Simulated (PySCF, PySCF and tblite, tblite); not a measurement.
**C₇H₁₁N: conformers and averaged spectra**

Which conformers does C₇H₁₁N (`N#CC1CCCCC1`) populate, and what do their averaged NMR parameters look like?

Computed with tblite 0.8.0 (tight binding) and PySCF 2.14.0 (DFT, with response routines of our own); each step states its level. Atoms count from 0 throughout.

## (1) The starting structure

19 atoms, charge 0, multiplicity 1; geometry from: MMFF94s geometry.

Bonds of the start (Å): C1–C2 1.47, C2–C3 1.53, C2–C7 1.54, C2–H8 1.10, C3–C4 1.53, C3–H10 1.11, C3–H9 1.09, C4–C5 1.53, C4–H11 1.10, C4–H12 1.10, C5–C6 1.53, C5–H13 1.09, C5–H14 1.09, C6–C7 1.53, C6–H15 1.11, C6–H16 1.09, C7–H17 1.10, C7–H18 1.09, N0–C1 1.17.

## (2) GFN2-xTB relaxation, conformer 1

Job settings and geometry (Å):

```
{"job": {"xc": "GFN2-xTB", "basis": "xTB", "kind": "relax"}, "charge": 0, "multiplicity": 1}
N      3.622000     0.037200    -1.080600
C      2.574500     0.027400    -0.563100
C      1.276100    -0.002600     0.120800
C      0.481400    -1.248100    -0.290200
C     -0.910600    -1.276200     0.354300
C     -1.697100    -0.007200     0.017100
C     -0.917300     1.251300     0.408600
C      0.479800     1.275900    -0.211800
H      1.440700    -0.029800     1.203300
H      0.380600    -1.309600    -1.370100
H      1.027500    -2.157300     0.022400
H     -1.466300    -2.154200    -0.007400
H     -0.821600    -1.374400     1.445300
H     -2.652000    -0.024000     0.537700
H     -1.912900     0.029300    -1.053200
H     -0.828200     1.294600     1.516700
H     -1.476000     2.141500     0.105400
H      0.374400     1.374500    -1.304700
H      1.015300     2.160900     0.141900
```

Launch:

```sh
OMP_NUM_THREADS=1 python ens_run.py task.json out
```

The driver reads the study from task.json and runs its stages one after another.

The log of the run:

```text
step      E/eV     max force
  0    -639.48015    3.077
  1    -639.33817    8.816
  2    -639.54022    0.773
  3    -639.54749    0.413
  4    -639.56027    0.452
  5    -639.56281    0.244
  6    -639.56522    0.149
  7    -639.56686    0.205
  8    -639.56861    0.201
  9    -639.56965    0.108
 10    -639.57068    0.103
 11    -639.57194    0.197
 12    -639.57348    0.219
 13    -639.57470    0.120
 14    -639.57538    0.056
 15    -639.57581    0.074
 16    -639.57612    0.082
 17    -639.57634    0.046
 18    -639.57651    0.036
 19    -639.57651    0.036
 20    -639.57659    0.050
 21    -639.57674    0.078
 22    -639.57685    0.024
 23    -639.57693    0.048
 24    -639.57713    0.085
 25    -639.57728    0.071
 26    -639.57740    0.030
 27    -639.57747    0.027
 28    -639.57753    0.039
 29    -639.57758    0.031
 30    -639.57762    0.018
 31    -639.57765    0.017
 32    -639.57768    0.026
 33    -639.57772    0.034
 34    -639.57776    0.029
 35    -639.57779    0.015
 36    -639.57781    0.027
 37    -639.57784    0.028
 38    -639.57786    0.018
 39    -639.57787    0.006
 40    -639.57788    0.004
 41    -639.57788    0.005
 42    -639.57788    0.003
```

Gain 0.098 eV; displacement 0.05 Å root mean square.

GFN2-xTB relaxation, conformer 2:

Job settings and geometry (Å):

```
{"job": {"xc": "GFN2-xTB", "basis": "xTB", "kind": "relax"}, "charge": 0, "multiplicity": 1}
N      2.338700     0.068100    -2.237900
C      1.887800     0.157700    -1.175100
C      1.347100     0.254700     0.202600
C      0.732300    -1.069900     0.644600
C     -0.592200    -1.402400    -0.033000
C     -1.597300    -0.259000     0.093400
C     -1.011800     1.064900    -0.405100
C      0.316300     1.399300     0.295000
H      2.176500     0.496300     0.872700
H      1.436900    -1.899500     0.488900
H      0.553600    -1.035000     1.734200
H     -0.417600    -1.610900    -1.101000
H     -1.021300    -2.312400     0.401900
H     -1.881100    -0.155000     1.145400
H     -2.505700    -0.487800    -0.464000
H     -1.734700     1.869900    -0.209000
H     -0.860800     1.013400    -1.483200
H      0.717900     2.314200    -0.133800
H      0.105500     1.602400     1.355900
```

The log of the run:

```text
step      E/eV     max force
  0    -639.47390    1.936
  1    -639.47478    4.133
  2    -639.51955    0.754
  3    -639.53186    0.506
  4    -639.53909    0.278
  5    -639.54724    0.266
  6    -639.54877    0.144
  7    -639.55091    0.194
  8    -639.55303    0.274
  9    -639.55537    0.234
 10    -639.55733    0.128
 11    -639.55964    0.181
 12    -639.56277    0.320
 13    -639.56662    0.338
 14    -639.56976    0.185
 15    -639.57158    0.097
 16    -639.57291    0.114
 17    -639.57411    0.147
 18    -639.57497    0.096
 19    -639.57551    0.052
 20    -639.57592    0.056
 21    -639.57633    0.083
 22    -639.57671    0.062
 23    -639.57697    0.034
 24    -639.57697    0.034
 25    -639.57706    0.037
 26    -639.57708    0.182
 27    -639.57729    0.027
 28    -639.57733    0.027
 29    -639.57755    0.027
 30    -639.57768    0.033
 31    -639.57786    0.029
 32    -639.57802    0.031
 33    -639.57818    0.033
 34    -639.57834    0.034
 35    -639.57850    0.030
 36    -639.57866    0.029
 37    -639.57879    0.030
 38    -639.57891    0.032
 39    -639.57901    0.027
 40    -639.57910    0.020
 41    -639.57917    0.020
 42    -639.57924    0.022
 43    -639.57932    0.023
 44    -639.57941    0.020
 45    -639.57950    0.021
 46    -639.57956    0.018
 47    -639.57960    0.013
 48    -639.57963    0.014
 49    -639.57965    0.009
 50    -639.57966    0.006
 51    -639.57967    0.006
 52    -639.57967    0.009
 53    -639.57968    0.008
 54    -639.57969    0.005
 55    -639.57969    0.005
 56    -639.57970    0.004
 57    -639.57970    0.007
 58    -639.57971    0.006
 59    -639.57971    0.004
 60    -639.57972    0.005
 61    -639.57972    0.005
 62    -639.57972    0.003
```

Relaxing gained 0.106 eV and moved the atoms by 0.09 Å on average (rms).

## (3) DFT optimisation, start 1: PBE0-D3(BJ)/def2-SVP

Job settings and geometry (Å):

```
{"job": {"kind": "geom", "xc": "PBE0", "basis": "def2-SVP", "d3": "d3bj", "grid": 1, "maxiter": 40}, "charge": 0, "multiplicity": 1}
N      3.558199     0.037459    -1.040946
C      2.543293     0.020804    -0.514228
C      1.251586     0.000286     0.127715
C      0.472948    -1.252211    -0.299154
C     -0.901074    -1.265390     0.363373
C     -1.681552    -0.004161     0.004484
C     -0.907808     1.240535     0.429741
C      0.466381     1.269688    -0.232148
H      1.415366    -0.027868     1.212724
H      0.357773    -1.248967    -1.385778
H      1.034613    -2.147741    -0.023940
H     -1.452747    -2.150303     0.040805
H     -0.782141    -1.322990     1.448257
H     -2.657528    -0.019516     0.493075
H     -1.848126     0.023849    -1.074868
H     -0.789419     1.241219     1.516269
H     -1.464028     2.138497     0.154193
H      0.350912     1.323844    -1.317448
H      1.023547     2.152217     0.090413
```

The log of the run:

```text
step      E/eV     max force
  0     -8911.81799   1.8876
  1     -8911.87742   0.1892
  2     -8911.87878   0.0153
```

Wall time 37 s (1 thread of Arm Neoverse V2, shared host); peak memory 0.69 GiB.

Relaxing gained 0.061 eV and moved the atoms by 0.03 Å on average (rms).

## (4) DFT optimisation, start 2: PBE0-D3(BJ)/def2-SVP

Job settings and geometry (Å):

```
{"job": {"kind": "geom", "xc": "PBE0", "basis": "def2-SVP", "d3": "d3bj", "grid": 1, "maxiter": 40}, "charge": 0, "multiplicity": 1}
N      2.096185     0.027448    -2.253593
C      1.756001     0.128783    -1.166499
C      1.327477     0.256644     0.206735
C      0.723159    -1.068072     0.695798
C     -0.561865    -1.387779    -0.062393
C     -1.570836    -0.253326     0.090530
C     -0.977508     1.056622    -0.419817
C      0.304352     1.394994     0.335653
H      2.218467     0.495342     0.802071
H      1.447419    -1.875272     0.564438
H      0.506966    -0.976603     1.763093
H     -0.331159    -1.527900    -1.121106
H     -0.986621    -2.319950     0.315460
H     -1.840841    -0.145228     1.144330
H     -2.479959    -0.489172    -0.465315
H     -1.698839     1.867024    -0.296985
H     -0.754617     0.963110    -1.485346
H      0.733272     2.322877    -0.049697
H      0.079144     1.539708     1.395182
```

The log of the run:

```text
step      E/eV     max force
  0     -8911.83020   1.9000
  1     -8911.88946   0.1552
  2     -8911.89076   0.0175
```

Wall time 38 s (1 thread of Arm Neoverse V2, shared host); peak memory 0.7 GiB.

Relaxing gained 0.061 eV and moved the atoms by 0.04 Å on average (rms).

## (5) Shieldings, conformer 1: PBE0/pcSseg-1

Job settings and geometry (Å):

```
{"job": {"xc": "PBE0", "basis": "pcSseg-1", "kind": "nmr", "pop": true}, "charge": 0, "multiplicity": 1}
N      3.619034     0.036822    -1.018907
C      2.577629     0.020875    -0.513806
C      1.253574     0.001132     0.102761
C      0.471038    -1.259137    -0.297483
C     -0.907859    -1.270553     0.351238
C     -1.693566    -0.004765     0.027407
C     -0.914508     1.246290     0.418085
C      0.464342     1.276634    -0.230145
H      1.416983    -0.027426     1.196113
H      0.369917    -1.274376    -1.396515
H      1.043961    -2.157572    -0.021047
H     -1.462976    -2.164815     0.026461
H     -0.792404    -1.358715     1.446692
H     -2.671651    -0.020826     0.533950
H     -1.904808     0.023490    -1.056625
H     -0.799508     1.276975     1.516698
H     -1.474383     2.153550     0.141007
H      0.362813     1.349474    -1.326832
H      1.032569     2.162193     0.093486
```

The log of the run:

```text
coarse grid: 15488 points
cycle   1  E = -327.5712483573  dE =  9.053e-01  |g| = 4.913e-01  |ddm| = 3.870e+00
cycle   2  E = -327.4408473941  dE =  1.304e-01  |g| = 9.304e-01  |ddm| = 1.216e+00
cycle   3  E = -327.6282482798  dE = -1.874e-01  |g| = 1.607e-01  |ddm| = 8.024e-01
cycle   4  E = -327.6338136810  dE = -5.565e-03  |g| = 5.209e-02  |ddm| = 1.491e-01
cycle   5  E = -327.6344222421  dE = -6.086e-04  |g| = 1.004e-02  |ddm| = 5.694e-02
cycle   6  E = -327.6344457377  dE = -2.350e-05  |g| = 1.652e-03  |ddm| = 1.182e-02
cycle   7  E = -327.6344463423  dE = -6.046e-07  |g| = 4.062e-04  |ddm| = 1.952e-03
final grid: 148544 points
cycle   8  E = -327.6829249567  dE = -4.912e-05  |g| = 7.913e-03  |ddm| = 3.437e-02
cycle   9  E = -327.6829172497  dE =  7.707e-06  |g| = 9.792e-03  |ddm| = 1.523e-02
cycle  10  E = -327.6829412503  dE = -2.400e-05  |g| = 7.614e-04  |ddm| = 8.508e-03
cycle  11  E = -327.6829413865  dE = -1.362e-07  |g| = 1.097e-04  |ddm| = 9.812e-04
cycle  12  E = -327.6829413890  dE = -2.524e-09  |g| = 4.827e-05  |ddm| = 1.572e-04
cycle  13  E = -327.6829413892  dE = -2.336e-10  |g| = 3.769e-05  |ddm| = 6.144e-05
cycle  14  E = -327.6829413895  dE = -3.049e-10  |g| = 3.071e-06  |ddm| = 2.687e-05
converged SCF energy = -327.6829413895

GIAO shielding tensors (ppm)
atom      isotropic    diamagn.    paramagn.     s11        s22        s33       span
  0 N      -35.194     339.802    -374.995   -200.000   -196.827    291.247    491.247
  1 C       56.872     258.210    -201.337    -66.408    -58.783    295.808    362.215
  2 C      155.570     247.363     -91.793    147.228    153.582    165.899     18.670
  3 C      152.020     246.007     -93.987    145.858    150.939    159.261     13.403
  4 C      156.829     245.764     -88.935    153.471    158.363    158.653      5.183
  5 C      157.226     246.178     -88.952    152.944    157.282    161.452      8.508
  6 C      156.830     245.762     -88.932    153.468    158.366    158.655      5.187
  7 C      152.026     246.005     -93.979    145.869    150.948    159.260     13.391
  8 H       29.410      29.589      -0.180     25.588     28.818     33.823      8.235
  9 H       30.004      30.299      -0.295     26.477     28.793     34.742      8.265
 10 H       29.427      29.391       0.036     24.555     28.232     35.494     10.939
 11 H       29.607      28.795       0.812     24.628     27.433     36.761     12.133
 12 H       30.168      29.846       0.322     26.297     28.233     35.973      9.676
 13 H       29.732      28.649       1.083     24.915     27.367     36.913     11.997
 14 H       30.169      29.807       0.362     26.628     27.970     35.911      9.283
 15 H       30.168      29.844       0.324     26.297     28.233     35.974      9.677
 16 H       29.607      28.793       0.814     24.629     27.433     36.761     12.132
 17 H       30.004      30.297      -0.293     26.477     28.792     34.741      8.265
 18 H       29.427      29.388       0.039     24.555     28.232     35.495     10.940
```

It took 29 s on 1 thread of Arm Neoverse V2, shared host; peak memory 0.96 GiB.

In short: HOMO -8.85 eV, LUMO 0.87 eV; dipole 4.44 D.

## (6) Single-point energy, conformer 1: PBE0/def2-TZVP

Changed since step 5:

```diff
@@ -1,2 +1,2 @@
-{"job": {"xc": "PBE0", "basis": "pcSseg-1", "kind": "nmr", "pop": true}, "charge": 0, "multiplicity": 1}
+{"job": {"xc": "PBE0", "basis": "def2-TZVP", "kind": "sp"}, "charge": 0, "multiplicity": 1}
 N      3.619034     0.036822    -1.018907
```

The log of the run:

```text
coarse grid: 15488 points
cycle   1  E = -327.7882101142  dE =  8.932e-01  |g| = 5.159e-01  |ddm| = 3.201e+00
cycle   2  E = -327.6534801826  dE =  1.347e-01  |g| = 9.536e-01  |ddm| = 2.160e+00
cycle   3  E = -327.8485350689  dE = -1.951e-01  |g| = 1.772e-01  |ddm| = 1.568e+00
cycle   4  E = -327.8549579273  dE = -6.423e-03  |g| = 6.255e-02  |ddm| = 1.686e-01
cycle   5  E = -327.8558332891  dE = -8.754e-04  |g| = 1.332e-02  |ddm| = 8.286e-02
cycle   6  E = -327.8558754241  dE = -4.214e-05  |g| = 1.865e-03  |ddm| = 1.820e-02
cycle   7  E = -327.8558761706  dE = -7.464e-07  |g| = 5.682e-04  |ddm| = 3.466e-03
final grid: 148544 points
cycle   8  E = -327.8377305629  dE = -1.056e-04  |g| = 7.963e-03  |ddm| = 1.162e-01
cycle   9  E = -327.8377232968  dE =  7.266e-06  |g| = 9.564e-03  |ddm| = 1.740e-02
cycle  10  E = -327.8377459858  dE = -2.269e-05  |g| = 1.031e-03  |ddm| = 8.520e-03
cycle  11  E = -327.8377462145  dE = -2.286e-07  |g| = 3.469e-04  |ddm| = 1.939e-03
cycle  12  E = -327.8377462239  dE = -9.423e-09  |g| = 2.804e-04  |ddm| = 7.168e-04
cycle  13  E = -327.8377462405  dE = -1.659e-08  |g| = 3.499e-05  |ddm| = 2.363e-04
cycle  14  E = -327.8377462407  dE = -2.775e-10  |g| = 4.868e-06  |ddm| = 4.021e-05
converged SCF energy = -327.8377462407
```

It took 31 s on 1 thread of Arm Neoverse V2, shared host; peak memory 1.1 GiB.

Key values: HOMO -8.78 eV, LUMO 0.68 eV; dipole 4.54 D.

## (7) Shieldings, conformer 2: PBE0/pcSseg-1

Job settings and geometry (Å):

```
{"job": {"xc": "PBE0", "basis": "pcSseg-1", "kind": "nmr", "pop": false}, "charge": 0, "multiplicity": 1}
N      2.166036     0.040913    -2.276029
C      1.807861     0.136468    -1.179048
C      1.331043     0.255648     0.200469
C      0.725311    -1.073481     0.683310
C     -0.574185    -1.396513    -0.044205
C     -1.581565    -0.257050     0.076803
C     -0.992349     1.065114    -0.405262
C      0.305518     1.396005     0.321611
H      2.215532     0.495563     0.813759
H      1.457644    -1.886820     0.563637
H      0.533098    -0.972522     1.765247
H     -0.355057    -1.582081    -1.110513
H     -0.999363    -2.332208     0.352292
H     -1.887966    -0.153893     1.134057
H     -2.496584    -0.495302    -0.488526
H     -1.715729     1.884197    -0.266589
H     -0.794164     1.005887    -1.490010
H      0.740175     2.334862    -0.054983
H      0.104941     1.544464     1.396519
```

The log of the run:

```text
coarse grid: 15488 points
cycle   1  E = -327.5694495889  dE =  9.012e-01  |g| = 4.921e-01  |ddm| = 3.831e+00
cycle   2  E = -327.4432258149  dE =  1.262e-01  |g| = 9.169e-01  |ddm| = 1.153e+00
cycle   3  E = -327.6266023681  dE = -1.834e-01  |g| = 1.683e-01  |ddm| = 7.410e-01
cycle   4  E = -327.6326871851  dE = -6.085e-03  |g| = 5.254e-02  |ddm| = 1.564e-01
cycle   5  E = -327.6332975526  dE = -6.104e-04  |g| = 8.423e-03  |ddm| = 5.238e-02
cycle   6  E = -327.6333134726  dE = -1.592e-05  |g| = 1.733e-03  |ddm| = 1.050e-02
cycle   7  E = -327.6333141730  dE = -7.003e-07  |g| = 3.716e-04  |ddm| = 2.387e-03
final grid: 148544 points
cycle   8  E = -327.6828728736  dE = -5.048e-05  |g| = 8.529e-03  |ddm| = 3.279e-02
cycle   9  E = -327.6828633541  dE =  9.520e-06  |g| = 1.063e-02  |ddm| = 1.671e-02
cycle  10  E = -327.6828916723  dE = -2.832e-05  |g| = 9.630e-04  |ddm| = 9.519e-03
cycle  11  E = -327.6828917927  dE = -1.204e-07  |g| = 6.196e-04  |ddm| = 1.216e-03
cycle  12  E = -327.6828918716  dE = -7.891e-08  |g| = 1.148e-04  |ddm| = 4.488e-04
cycle  13  E = -327.6828918745  dE = -2.837e-09  |g| = 2.654e-05  |ddm| = 1.101e-04
cycle  14  E = -327.6828918746  dE = -1.735e-10  |g| = 3.656e-06  |ddm| = 3.549e-05
converged SCF energy = -327.6828918746

GIAO shielding tensors (ppm)
atom      isotropic    diamagn.    paramagn.     s11        s22        s33       span
  0 N      -39.631     339.954    -379.585   -213.437   -200.063    294.607    508.044
  1 C       57.210     260.936    -203.726    -65.573    -55.366    292.570    358.143
  2 C      156.685     248.845     -92.160    145.985    155.073    168.997     23.012
  3 C      152.824     246.084     -93.260    147.322    151.986    159.162     11.840
  4 C      160.318     246.621     -86.303    154.673    161.157    165.125     10.451
  5 C      156.356     246.415     -90.060    152.284    157.135    159.649      7.366
  6 C      160.321     246.638     -86.317    154.639    161.176    165.148     10.509
  7 C      152.765     246.089     -93.325    147.245    151.878    159.172     11.927
  8 H       28.823      28.855      -0.032     24.802     26.388     35.278     10.476
  9 H       29.496      29.406       0.090     25.039     27.433     36.014     10.975
 10 H       30.005      30.349      -0.345     26.356     27.734     35.924      9.567
 11 H       29.520      30.618      -1.099     26.201     27.942     34.416      8.215
 12 H       29.815      29.149       0.666     24.756     27.515     37.172     12.417
 13 H       30.180      30.064       0.117     26.239     28.169     36.133      9.894
 14 H       29.593      29.162       0.431     24.873     27.265     36.641     11.768
 15 H       29.815      29.157       0.659     24.759     27.515     37.172     12.413
 16 H       29.516      30.630      -1.114     26.194     27.946     34.407      8.213
 17 H       29.493      29.415       0.078     25.039     27.432     36.009     10.969
 18 H       30.002      30.350      -0.348     26.354     27.732     35.921      9.567
```

It took 28 s on 1 thread of Arm Neoverse V2, shared host; peak memory 0.97 GiB.

This run: HOMO -8.84 eV, LUMO 0.67 eV; dipole 4.04 D.

## (8) Single-point energy, conformer 2: PBE0/def2-TZVP

Changed since step 7:

```diff
@@ -1,2 +1,2 @@
-{"job": {"xc": "PBE0", "basis": "pcSseg-1", "kind": "nmr", "pop": false}, "charge": 0, "multiplicity": 1}
+{"job": {"xc": "PBE0", "basis": "def2-TZVP", "kind": "sp"}, "charge": 0, "multiplicity": 1}
 N      2.166036     0.040913    -2.276029
```

The log of the run:

```text
coarse grid: 15488 points
cycle   1  E = -327.7857783966  dE =  8.895e-01  |g| = 5.170e-01  |ddm| = 3.208e+00
cycle   2  E = -327.6554960858  dE =  1.303e-01  |g| = 9.394e-01  |ddm| = 1.889e+00
cycle   3  E = -327.8463340278  dE = -1.908e-01  |g| = 1.843e-01  |ddm| = 1.371e+00
cycle   4  E = -327.8532264606  dE = -6.892e-03  |g| = 6.439e-02  |ddm| = 1.699e-01
cycle   5  E = -327.8541497721  dE = -9.233e-04  |g| = 1.105e-02  |ddm| = 6.647e-02
cycle   6  E = -327.8541778274  dE = -2.806e-05  |g| = 1.895e-03  |ddm| = 1.302e-02
cycle   7  E = -327.8541786284  dE = -8.010e-07  |g| = 5.831e-04  |ddm| = 3.554e-03
final grid: 148544 points
cycle   8  E = -327.8371805911  dE = -1.065e-04  |g| = 8.510e-03  |ddm| = 1.528e-01
cycle   9  E = -327.8371721533  dE =  8.438e-06  |g| = 1.022e-02  |ddm| = 2.152e-02
cycle  10  E = -327.8371980575  dE = -2.590e-05  |g| = 1.223e-03  |ddm| = 9.466e-03
cycle  11  E = -327.8371982878  dE = -2.303e-07  |g| = 7.171e-04  |ddm| = 1.979e-03
cycle  12  E = -327.8371983863  dE = -9.844e-08  |g| = 2.064e-04  |ddm| = 7.980e-04
cycle  13  E = -327.8371983955  dE = -9.242e-09  |g| = 3.275e-05  |ddm| = 1.647e-04
cycle  14  E = -327.8371983958  dE = -2.632e-10  |g| = 5.699e-06  |ddm| = 4.776e-05
converged SCF energy = -327.8371983958
```

It took 35 s on 1 thread of Arm Neoverse V2, shared host; peak memory 1.1 GiB.

Key values: HOMO -8.78 eV, LUMO 0.54 eV; dipole 4.11 D.

(Part 1 of 4 ends here.)
